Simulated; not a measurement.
# NaAg5: what a guessed cell relaxes into

The task: take a trial cell of NaAg5 to zero force and stress.

Method: DFT PBE, scalar-relativistic, plane waves, PAW.

1 further run of the same task is left out (it didn't finish).

## 1. The structure to begin with

Symmetry: P-43m, No. 215, cubic system. The conventional cell has a = 4.908 Å, b = 4.908 Å, c = 4.908 Å, α = 90.00°, β = 90.00°, γ = 90.00°. Na (site symmetry -43m) is surrounded by 4 Ag at 2.26 Å. Ag (site symmetry 3m) has 1 Ag at 1.99 Å and 1 Na at 2.26 Å as nearest neighbours. Ag (site symmetry -43m) has 4 Ag at 1.99 Å as nearest neighbours.

As a file:

```cif
data_structure
_symmetry_space_group_name_H-M 'P-43m'
_symmetry_Int_Tables_number 215
_cell_length_a 4.9077
_cell_length_b 4.9077
_cell_length_c 4.9077
_cell_angle_alpha 90.000
_cell_angle_beta 90.000
_cell_angle_gamma 90.000
_cell_volume 118.21
loop_
_atom_site_label
_atom_site_type_symbol
_atom_site_symmetry_multiplicity
_atom_site_Wyckoff_symbol
_atom_site_fract_x
_atom_site_fract_y
_atom_site_fract_z
_atom_site_occupancy
Na1 Na 1 a 0.00000 0.00000 0.00000 1
Ag1 Ag 4 e 0.73413 0.73413 0.73413 1
Ag2 Ag 1 b 0.50000 0.50000 0.50000 1
```

The cell is invented: random cell by space group and Wyckoff sites (P-43m, No. 215). Lengths come from tabulated atomic sizes and are only a guess.

## 2. A first look at the guess

input.yaml

```yaml
crystal:
  lattice:
    - [4.90772742, 0.0, 0.0]
    - [0.0, 4.90772742, 0.0]
    - [0.0, 0.0, 4.90772742]
  atoms:
    - { symbol: Na, position: [0.0, 0.0, 0.0] }
    - { symbol: Ag, position: [0.73413308, 0.73413308, 0.73413308] }
    - { symbol: Ag, position: [0.26586692, 0.26586692, 0.73413308] }
    - { symbol: Ag, position: [0.26586692, 0.73413308, 0.26586692] }
    - { symbol: Ag, position: [0.73413308, 0.26586692, 0.26586692] }
    - { symbol: Ag, position: [0.5, 0.5, 0.5] }
basis:
  ecutwfc: 420
kpoints:
  mp_grid: { grid: [4, 4, 4] }
hamiltonian:
  xc: pbe
scf:
  occupations: { method: gaussian, width: 0.1 }
  lower_state_search: "off"
output:
  forces: true
  stress: true
  eigenvalues: true
```

Started as:

```
$ dft run input.yaml --threads 1 --pin off --max-ram 2560MiB --backend cpu --events-out ev --progress --plain --runs-dir out
```

Standard output, cut to the lines that bear on the results:

```text
[...]
SCF converged after 8 iterations
Free energy (F): -39419.525911 eV
[...]
E sigma→0 (E₀):  -39419.520667 eV
Entropy (-TS):   -0.010489 eV (-1.748 meV/atom)
Fermi energy:    13.140980 eV
[...]
--- Forces (eV/Å), atoms counted from 1 ---
  atom   1  Na     0.00000000     0.00000000     0.00000000
  atom   2  Ag     8.36709998     8.36709998     8.36709998
  atom   3  Ag    -8.36709998    -8.36709998     8.36709998
  atom   4  Ag    -8.36709998     8.36709998    -8.36709998
  atom   5  Ag     8.36709998    -8.36709998    -8.36709998
  atom   6  Ag    -0.00000000     0.00000000     0.00000000
[...]
--- Stress (GPa, compression-positive) ---
       67.448148      -0.000000      -0.000000
       -0.000000      67.448148      -0.000000
        0.000000      -0.000000      67.448148
  P = ⅓ Tr σ = 67.4481 GPa (674.481 kbar)
--- Band table (eV; the first three rows and the last of 10) ---
[...]
```

It took 3.5 s on 1 thread of INTEL XEON PLATINUM 8581C at 2.10GHz (Emerald Rapids), shared host; peak memory 0.39 GiB.

From the probe: pressure 67.4 GPa, largest force 14.49 eV/Å, gap on this mesh none (metal). A cheap, loose relaxation comes first.

[end of part 1 of 3]
